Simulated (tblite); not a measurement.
**A workflow on GeH2SOF2 (SMILES [OH][Ge]([F])([F])[SH])**

We compute the energy (IPEA1-xTB), then the energy (IPEA1-xTB), then a single-point energy (IPEA1-xTB), then a single-point energy (IPEA1-xTB), then the energy (IPEA1-xTB), then the energy (IPEA1-xTB), then the energy (IPEA1-xTB) of GeH2SOF2. The setting varied is the dielectric constant. 

The calculation is run with tblite 0.8.0.

2 further runs of the same task are left out: 1 that didn't finish, 1 set aside as unsound or not needed.

## Step 1: The structure to begin with

GeH2SOF2: 7 atoms, total charge 0, spin state singlet. As SMILES, `[OH][Ge]([F])([F])[SH]`. The shape comes from GFN2-xTB, which is rough for such elements, and wasn't checked as a minimum. This is one conformer, not always the lowest.

Bond lengths: O1–Ge2 1.721 Å, Ge2–F3 1.743 Å, Ge2–F4 1.747 Å, Ge2–S5 2.177 Å, O1–H6 0.958 Å, S5–H7 1.332 Å. Angles: O1–Ge2–F3 107.3°, O1–Ge2–F4 106.4°, O1–Ge2–S5 111.8°, F3–Ge2–F4 98.2°, F3–Ge2–S5 116.0°, F4–Ge2–S5 116.0°, Ge2–O1–H6 116.4°, Ge2–S5–H7 91.3°.

## Step 2: The energy at IPEA1-xTB (GB ε = 1.5) (run 1)

input.xyz

```xyz
7
start geometry
O     -1.071460     0.278610     0.843260
Ge     0.252560    -0.331670    -0.070390
F      1.287570    -1.196880     1.032550
F     -0.357460    -1.702790    -0.965370
S      1.208600     1.229020    -1.248710
H     -1.532520    -0.351790     1.398840
H      0.212700     2.075500    -0.990180
```

calc.py

```python
"""IPEA1-xTB single point"""
import json
import numpy as np
from tblite.interface import Calculator
from tblite.interface import symbols_to_numbers

symbols = list(map(str, np.loadtxt("input.xyz", skiprows=2, usecols=0, dtype=str, ndmin=1)))
numbers = np.array(symbols_to_numbers(symbols))
positions = np.loadtxt("input.xyz", skiprows=2, usecols=(1, 2, 3), ndmin=2) / 0.52917721

calc = Calculator("IPEA1-xTB", numbers, positions, charge=0, uhf=0)
calc.add("gb-solvation", 1.5, "p16")
res = calc.singlepoint()

print(f"E(total): {res.get('energy') * 2625.4996:.8f} kJ/mol")
eps = np.atleast_2d(res.get("orbital-energies")) * 27.211386
occ = np.atleast_2d(res.get("orbital-occupations"))
filled = occ.sum(axis=0) if eps.shape[0] == 1 else occ[0]
homo = np.nonzero(filled > 0.5)[0].max()
print(f"HOMO {eps[0, homo]:.4f} eV")
if homo + 1 < eps.shape[1]:
    print(f"LUMO {eps[0, homo + 1]:.4f} eV, gap {eps[0, homo + 1] - eps[0, homo]:.4f} eV")
mu = res.get("dipole") * 2.541746
print(f"dipole: {np.linalg.norm(mu):.4f} D, components " + " ".join(f"{c:.4f}" for c in mu))
q = res.get("charges")
print("Charges:", " ".join(f"{s}{i + 1}={c:+.4f}" for i, (s, c) in enumerate(zip(symbols, q))))
out = {k: np.asarray(res.get(k)).tolist() for k in ("energy", "gradient", "charges", "dipole", "orbital-energies", "orbital-occupations")}
out.update(symbols=symbols, positions=(positions * 0.529177210903).tolist())
json.dump(out, open("results.json", "w"))
```

Launch:

```sh
$ python calc.py
```

Output:

```text
------------------------------------------------------------
  cycle        total energy    energy error   density error
------------------------------------------------------------
      1     -22.56403559269  -2.2633715E+01   4.7932337E-01
      2     -22.47948440234   8.4551190E-02   3.1063333E-01
      3     -22.04131116191   4.3817324E-01   3.3564832E-01
      4     -22.74282591904  -7.0151476E-01   5.4355996E-02
      5     -22.75709760416  -1.4271685E-02   1.1094950E-02
      6     -22.75739692378  -2.9931962E-04   4.8776324E-03
      7     -22.75738862218   8.3016028E-06   2.7870836E-03
      8     -22.75742128285  -3.2660668E-05   6.4712891E-04
      9     -22.75742410351  -2.8206607E-06   2.7398539E-04
     10     -22.75742467825  -5.7474005E-07   3.8067176E-05
     11     -22.75742468411  -5.8566485E-09   4.4020180E-06
------------------------------------------------------------

 total:                                   0.015 sec
E(total): -59749.60940515 kJ/mol
HOMO -13.1369 eV
LUMO -8.2312 eV, gap 4.9056 eV
dipole: 4.4142 D, components -1.8825 3.9875 0.2017
Charges: O1=-0.2714 Ge2=+0.2297 F3=-0.2224 F4=-0.2262 S5=+0.0327 H6=+0.2633 H7=+0.1944
```

Wall time 0.37 s (1 thread of Intel Xeon at 2.50GHz (Skylake/Cascade Lake), shared host).

## Step 3: The energy at IPEA1-xTB (GB ε = 2) (run 2)

input.xyz is that of step 2.

calc.py

```python
import json
import numpy as np
from tblite.interface import Calculator
from tblite.interface import symbols_to_numbers

symbols = list(map(str, np.loadtxt("input.xyz", skiprows=2, usecols=0, dtype=str, ndmin=1)))
numbers = np.array(symbols_to_numbers(symbols))
positions = np.loadtxt("input.xyz", skiprows=2, usecols=(1, 2, 3), ndmin=2) / 0.529177210903

tb = Calculator("IPEA1-xTB", numbers, positions, charge=0, uhf=0)
tb.add("gb-solvation", 2, "p16")
sp = tb.singlepoint()

print(f"Energy: {sp.get('energy') * 2625.4996:.8f} kJ/mol")
eps = np.atleast_2d(sp.get("orbital-energies")) * 27.211386
occ = np.atleast_2d(sp.get("orbital-occupations"))
filled = occ.sum(axis=0) if eps.shape[0] == 1 else occ[0]
homo = np.nonzero(filled > 0.5)[0].max()
print(f"HOMO {eps[0, homo]:.4f} eV")
if homo + 1 < eps.shape[1]:
    print(f"LUMO {eps[0, homo + 1]:.4f} eV, gap {eps[0, homo + 1] - eps[0, homo]:.4f} eV")
mu = sp.get("dipole") * 2.541746
print(f"Dipole moment: {np.linalg.norm(mu):.4f} D, components " + " ".join(f"{c:.4f}" for c in mu))
q = sp.get("charges")
print("Charges:", " ".join(f"{s}{i + 1}={c:+.4f}" for i, (s, c) in enumerate(zip(symbols, q))))
out = {k: np.asarray(sp.get(k)).tolist() for k in ("energy", "gradient", "charges", "dipole", "orbital-energies", "orbital-occupations")}
out.update(symbols=symbols, positions=(positions * 0.529177210903).tolist())
json.dump(out, open("results.json", "w"))
```

Launch:

```sh
$ python calc.py
```

Output:

```text
------------------------------------------------------------
  cycle        total energy    energy error   density error
------------------------------------------------------------
      1     -22.56860629659  -2.2638286E+01   4.7932337E-01
      2     -22.47921488691   8.9391410E-02   3.1208286E-01
      3     -22.04978943743   4.2942545E-01   3.3566017E-01
      4     -22.74263168873  -6.9284225E-01   5.5267681E-02
      5     -22.75839105437  -1.5759366E-02   1.0952339E-02
      6     -22.75866022879  -2.6917441E-04   4.6852819E-03
      7     -22.75864849917   1.1729619E-05   2.7068106E-03
      8     -22.75867891016  -3.0410987E-05   6.9453506E-04
      9     -22.75868234633  -3.4361745E-06   2.4293174E-04
     10     -22.75868280170  -4.5537028E-07   4.0082651E-05
     11     -22.75868280365  -1.9457609E-09   4.4092851E-06
------------------------------------------------------------

 total:                                   0.009 sec
Energy: -59752.91259750 kJ/mol
HOMO -13.1040 eV
LUMO -8.2104 eV, gap 4.8936 eV
Dipole moment: 4.4943 D, components -1.8814 4.0778 0.1722
Charges: O1=-0.2708 Ge2=+0.2286 F3=-0.2276 F4=-0.2313 S5=+0.0376 H6=+0.2644 H7=+0.1990
```

It took 0.41 s on 1 thread of Intel Xeon at 2.50GHz (Skylake/Cascade Lake), shared host.

Runs 3 to 6 aren't shown in full; the table further down has their settings and results.

## Step 4: The energy at IPEA1-xTB (GB ε = 80) (run 7)

molecule.xyz

```xyz
7

O     -1.071460     0.278610     0.843260
Ge     0.252560    -0.331670    -0.070390
F      1.287570    -1.196880     1.032550
F     -0.357460    -1.702790    -0.965370
S      1.208600     1.229020    -1.248710
H     -1.532520    -0.351790     1.398840
H      0.212700     2.075500    -0.990180
```

job.py

```python
import json
import numpy as np
from tblite.interface import Calculator
from tblite.interface import symbols_to_numbers

symbols = list(map(str, np.loadtxt("molecule.xyz", skiprows=2, usecols=0, dtype=str, ndmin=1)))
numbers = np.array(symbols_to_numbers(symbols))
positions = np.loadtxt("molecule.xyz", skiprows=2, usecols=(1, 2, 3), ndmin=2) / 0.5291772

calculator = Calculator("IPEA1-xTB", numbers, positions, charge=0, uhf=0)
calculator.add("gb-solvation", 80, "p16")
wfn = calculator.singlepoint()

print(f"Total energy: {wfn.get('energy'):.8f} Eh")
eps = np.atleast_2d(wfn.get("orbital-energies")) * 27.211386
occ = np.atleast_2d(wfn.get("orbital-occupations"))
filled = occ.sum(axis=0) if eps.shape[0] == 1 else occ[0]
homo = np.nonzero(filled > 0.5)[0].max()
print("  MO   occupation   energy/eV")
for i in range(max(0, homo - 4), min(eps.shape[1], homo + 5)):
    print(f"{i + 1:4d} {filled[i]:10.4f} {eps[0, i]:12.4f}")
mu = wfn.get("dipole") * 2.541746
print(f"Dipole moment: {np.linalg.norm(mu):.4f} D, components " + " ".join(f"{c:.4f}" for c in mu))
q = wfn.get("charges")
print("Charges:", " ".join(f"{s}{i + 1}={c:+.4f}" for i, (s, c) in enumerate(zip(symbols, q))))
out = {k: np.asarray(wfn.get(k)).tolist() for k in ("energy", "gradient", "charges", "dipole", "orbital-energies", "orbital-occupations")}
out.update(symbols=symbols, positions=(positions * 0.529177210903).tolist())
json.dump(out, open("results.json", "w"))
```

Launch:

```sh
$ python job.py
```

Output:

```text
------------------------------------------------------------
  cycle        total energy    energy error   density error
------------------------------------------------------------
      1     -22.58197560583  -2.2651655E+01   4.7932337E-01
      2     -22.47899414625   1.0298146E-01   3.1691524E-01
      3     -22.08089850639   3.9809564E-01   3.3453325E-01
      4     -22.74280204466  -6.6190354E-01   5.8268222E-02
      5     -22.76263555648  -1.9833512E-02   1.0703650E-02
      6     -22.76282152242  -1.8596594E-04   4.1500788E-03
      7     -22.76280980355   1.1718864E-05   2.3691140E-03
      8     -22.76283100480  -2.1201243E-05   7.6137520E-04
      9     -22.76283538680  -4.3819999E-06   1.5986742E-04
     10     -22.76283550141  -1.1461281E-07   4.0476432E-05
     11     -22.76283550958  -8.1691631E-09   6.5435711E-06
------------------------------------------------------------

 total:                                   0.019 sec
Total energy: -22.76283551 Eh
  MO   occupation   energy/eV
  12     2.0000     -14.5237
  13     2.0000     -14.3790
  14     2.0000     -14.2528
  15     2.0000     -13.9003
  16     2.0000     -12.9920
  17     0.0000      -8.1445
  18     0.0000      -5.9137
  19     0.0000      -5.2834
  20     0.0000      -4.0820
Dipole moment: 4.7666 D, components -1.8710 4.3836 0.0669
Charges: O1=-0.2688 Ge2=+0.2245 F3=-0.2447 F4=-0.2482 S5=+0.0551 H6=+0.2674 H7=+0.2146
```

It took 0.43 s on 1 thread of Intel Xeon at 2.50GHz (Skylake/Cascade Lake), shared host.

## Step 5: All runs side by side

```csv
run,level,dielectric constant,energy (Eh),dipole moment (D),HOMO energy (eV),LUMO energy (eV),wall time
1,IPEA1-xTB (GB ε = 1.5),1.5,-22.757425,4.41,-13.14,-8.23,0.37 s
2,IPEA1-xTB (GB ε = 2),2,-22.758683,4.49,-13.10,-8.21,0.41 s
3,IPEA1-xTB (GB ε = 4),4,-22.760716,4.63,-13.05,-8.18,0.36 s
4,IPEA1-xTB (GB ε = 8),8,-22.761807,4.70,-13.02,-8.16,0.37 s
5,IPEA1-xTB (GB ε = 20),20,-22.762488,4.74,-13.00,-8.15,0.39 s
6,IPEA1-xTB (GB ε = 40),40,-22.762719,4.76,-13.00,-8.15,0.41 s
7,IPEA1-xTB (GB ε = 80),80,-22.762836,4.77,-12.99,-8.14,0.43 s
```

## Step 6: Results

| quantity | value |
| --- | --- |
| run 7, IPEA1-xTB: total energy | -22.76284 Eh |
| run 7, IPEA1-xTB: dipole moment | 4.77 D |
| run 7, IPEA1-xTB: HOMO energy | -12.99 eV |
| run 7, IPEA1-xTB: LUMO energy | -8.14 eV |
| run 7, IPEA1-xTB: HOMO–LUMO gap | 4.85 eV |
| run 7, IPEA1-xTB: largest force on an atom | 1.342 eV/Å |

What this shows: Over the runs the total energy spans 0.147 eV. All runs together took 2.7 s, the longest 0.43 s.
